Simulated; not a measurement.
# Cm in [Hg] 5f7.25 6p5.75 6d1 7s2: an all-electron calculation

Aim: the levels, the sizes of the orbitals and the parts of the energy of neutral curium.

Program: a radial shooting solver on a logarithmic mesh, Libxc functionals. Level of theory: scalar-relativistic Kohn-Sham, PBEsol, spin-polarised, spherical densities, point nucleus; open shells are filled with parallel spins first. These are calculated values, not measurements, unless marked.

**1. What is computed**

- element: curium (Z = 96)
- charge: 0
- electrons: 96
- configuration: [Hg] 5f7.25 6p5.75 6d1 7s2

In the logs a row gives level, spin channel, occupation and eigenvalue; Etot, Ekin, Encl (electron-nucleus), Eh (Hartree) and Exc are energies, all in hartree; err is the last residual, it the number of iterations.

**2. Self-consistent calculation**

The run's settings:

```text
Z 96
configuration [Hg] 5f7.25 6p5.75 6d1 7s2 7p0 6f0 7d0
relativity scalar-relativistic
functional pbe_sol,pbe_sol
spin polarised
nucleus point
c 137.035999084
```

On the command line:

```
$ python run_ks.py task.json out
```

The same process makes all the runs of this session.

The program printed:

```text
1s      1   1.0000       -4738.59772450
2s      1   1.0000        -900.77874927
2p      1   3.0000        -735.73722971
3s      1   1.0000        -230.60629589
3p      1   3.0000        -185.30382789
3d      1   5.0000        -148.78569743
4s      1   1.0000         -60.27930705
4p      1   3.0000         -45.52004709
4d      1   5.0000         -31.63864276
4f      1   7.0000         -17.24934892
5s      1   1.0000         -13.75279838
5p      1   3.0000          -9.10258334
5d      1   5.0000          -4.47062271
5f      1   7.0000          -0.28773364
6s      1   1.0000          -2.10315522
6p      1   3.0000          -0.98935902
6d      1   1.0000          -0.09173932
7s      1   1.0000          -0.17820073
7p      1   0.0000          -0.04383731
6f      1   0.0000           0.00026443
7d      1   0.0000           0.00017634
1s      2   1.0000       -4738.59738615
2s      2   1.0000        -900.77697503
2p      2   3.0000        -735.73545154
3s      2   1.0000        -230.57733995
3p      2   3.0000        -185.27338915
3d      2   5.0000        -148.76134820
4s      2   1.0000         -60.25915229
4p      2   3.0000         -45.50250117
4d      2   5.0000         -31.61917919
4f      2   7.0000         -17.22013373
5s      2   1.0000         -13.65951342
5p      2   3.0000          -8.98302391
5d      2   5.0000          -4.32738493
5f      2   0.2500          -0.14087273
6s      2   1.0000          -1.95682367
6p      2   2.7500          -0.87378510
6d      2   0.0000          -0.04378857
7s      2   1.0000          -0.14762270
7p      2   0.0000          -0.03233479
6f      2   0.0000           0.00026508
7d      2   0.0000           0.00017712
Etot -31218.331525677582
Ekin 37502.35798874092
Encl -79753.25733802657
Eh 11535.56206576405
Exc -502.9942421559866
err 3.1996387809797093e-09
it 15
```

It took 0.6 s on 1 thread of Arm Neoverse N1, shared host; peak memory 0.24 GiB.

Residual by iteration: 1.1e+01, 6.2e+00, 1.4e+00, 2.2e-01, 3.3e-02, 8.4e-03, 2.2e-03, 1.0e-03, 5.5e-05, 1.2e-05, 3.2e-06, 2.5e-07, 1.2e-07, 3.2e-09, 3.2e-09.

**3. Shells**

Sizes of the orbitals, from the radial functions (bohr):

| level | occupation | energy (eV) | <r> | outermost maximum (interpolated) | 90 % within | nodes |
| --- | --- | --- | --- | --- | --- | --- |
| 1s up | 1 | -128944 | 0.01278 | 0.00749 | 0.0238 | 0 |
| 1s down | 1 | -128944 | 0.01278 | 0.00749 | 0.0238 | 0 |
| 2s up | 1 | -24511 | 0.05364 | 0.0451 | 0.0840 | 1 |
| 2s down | 1 | -24511 | 0.05364 | 0.0451 | 0.0840 | 1 |
| 2p up | 3 | -20020 | 0.05066 | 0.0391 | 0.0830 | 0 |
| 2p down | 3 | -20020 | 0.05066 | 0.0391 | 0.0830 | 0 |
| 3s up | 1 | -6275.1 | 0.1386 | 0.128 | 0.204 | 2 |
| 3s down | 1 | -6274.3 | 0.1385 | 0.128 | 0.204 | 2 |
| 3p up | 3 | -5042.4 | 0.1439 | 0.132 | 0.215 | 1 |
| 3p down | 3 | -5041.5 | 0.1439 | 0.132 | 0.215 | 1 |
| 3d up | 5 | -4048.7 | 0.1312 | 0.108 | 0.203 | 0 |
| 3d down | 5 | -4048.0 | 0.1312 | 0.108 | 0.203 | 0 |
| 4s up | 1 | -1640.3 | 0.2987 | 0.285 | 0.427 | 3 |
| 4s down | 1 | -1639.7 | 0.2987 | 0.285 | 0.427 | 3 |
| 4p up | 3 | -1238.7 | 0.3239 | 0.307 | 0.467 | 2 |
| 4p down | 3 | -1238.2 | 0.3239 | 0.307 | 0.467 | 2 |
| 4d up | 5 | -860.93 | 0.3352 | 0.309 | 0.495 | 1 |
| 4d down | 5 | -860.40 | 0.3352 | 0.309 | 0.495 | 1 |
| 4f up | 7 | -469.38 | 0.3276 | 0.266 | 0.505 | 0 |
| 4f down | 7 | -468.58 | 0.3275 | 0.266 | 0.504 | 0 |
| 5s up | 1 | -374.23 | 0.6134 | 0.585 | 0.865 | 4 |
| 5s down | 1 | -371.69 | 0.6119 | 0.584 | 0.862 | 4 |
| 5p up | 3 | -247.69 | 0.6935 | 0.653 | 0.985 | 3 |
| 5p down | 3 | -244.44 | 0.6913 | 0.652 | 0.982 | 3 |
| 5d up | 5 | -121.65 | 0.8063 | 0.733 | 1.17 | 2 |
| 5d down | 5 | -117.75 | 0.8036 | 0.730 | 1.17 | 2 |
| 6s up | 1 | -57.230 | 1.341 | 1.23 | 1.90 | 5 |
| 6s down | 1 | -53.248 | 1.353 | 1.23 | 1.92 | 5 |
| 6p up | 3 | -26.922 | 1.675 | 1.48 | 2.42 | 4 |
| 6p down | 2.75 | -23.777 | 1.708 | 1.49 | 2.48 | 4 |
| 5f up | 7 | -7.830 | 1.226 | 0.921 | 1.97 | 1 |
| 7s up | 1 | -4.849 | 3.737 | 3.19 | 5.48 | 6 |
| 7s down | 1 | -4.017 | 3.964 | 3.35 | 5.85 | 6 |
| 5f down | 0.25 | -3.833 | 1.279 | 0.918 | 2.09 | 1 |
| 6d up | 1 | -2.496 | 3.044 | 2.21 | 4.87 | 3 |
| 7p up | 0 | -1.193 | 5.746 | 4.65 | 8.71 | 5 |
| 6d down | 0 | -1.192 | 3.611 | 2.39 | 6.00 | 3 |
| 7p down | 0 | -0.880 | 6.273 | 4.97 | 9.59 | 5 |

Radial density 4πr²ρ:

| r (bohr) | 4πr²ρ (e/bohr) |
| --- | --- |
| 0.000621 | 15.35 |
| 0.00102 | 28.78 |
| 0.00169 | 51.71 |
| 0.00279 | 85.22 |
| 0.00459 | 121.5 |
| 0.00760 | 140.7 |
| 0.0125 | 128.5 |
| 0.0206 | 131.3 |
| 0.0339 | 184.6 |
| 0.0561 | 165.5 |
| 0.0929 | 172.8 |
| 0.153 | 145.2 |
| 0.253 | 133.6 |
| 0.415 | 70.64 |
| 0.686 | 42.69 |
| 1.13 | 18.63 |
| 1.87 | 6.574 |
| 3.09 | 1.437 |
| 5.07 | 0.3752 |

Electron localisation function: r (bohr), ELF and a bar.

```
 0.000525  1.00 ##############################
 0.000869  1.00 ##############################
  0.00143  1.00 ##############################
  0.00236  1.00 ##############################
  0.00388  1.00 ##############################
  0.00642  0.97 #############################
   0.0105  0.75 #######################
   0.0175  0.34 ##########
   0.0289  0.63 ###################
   0.0474  0.67 ####################
   0.0785  0.38 ############
    0.129  0.68 #####################
    0.213  0.39 ############
    0.351  0.65 ###################
    0.580  0.48 ##############
    0.961  0.48 ##############
     1.58  0.54 ################
     2.61  0.22 #######
     4.29  0.50 ###############
     7.10  0.18 ######
```

Radial Coulomb (F) and exchange (G) integrals, eV:

| integral | shells | value |
| --- | --- | --- |
| F0 | 6d, 6d | 8.170 |
| F2 | 6d, 6d | 4.106 |
| F4 | 6d, 6d | 2.658 |
| F0 | 6d, 7s | 7.142 |
| G2 | 6d, 7s | 2.897 |
| F0 | 6d, 5f | 10.516 |
| F2 | 6d, 5f | 3.114 |
| F4 | 6d, 5f | 1.602 |
| G1 | 6d, 5f | 1.780 |
| G3 | 6d, 5f | 1.299 |

X-ray form factor f at sin θ/λ (1/Å): 0.05: 94.34, 0.15: 85.79, 0.25: 76.46, 0.4: 64.25, 0.6: 52.40, 1: 37.34, 1.5: 26.09.

**4. Summary of results**

| quantity | value |
| --- | --- |
| total energy | -31218.3315 hartree |
| exchange-correlation share of it | 1.61 % |
| −T/E | 1.2013 |
| highest occupied level | 6d up, -2.496 eV |
| most extended occupied level | 7s down, <r> = 3.96 bohr |
| radius at density 0.001 e/bohr³ | 5.20 bohr |
| maxima of the radial density | 4 |

**Reading.** The radial density shows 4 maxima for 7 occupied principal shells; where shells overlap, one shows as a shoulder or not at all. Relativity lifts −T/E to 1.201. This is not the tabulated ground configuration, so its levels and sizes aren't those of the ground state, and no measured value stands beside it.
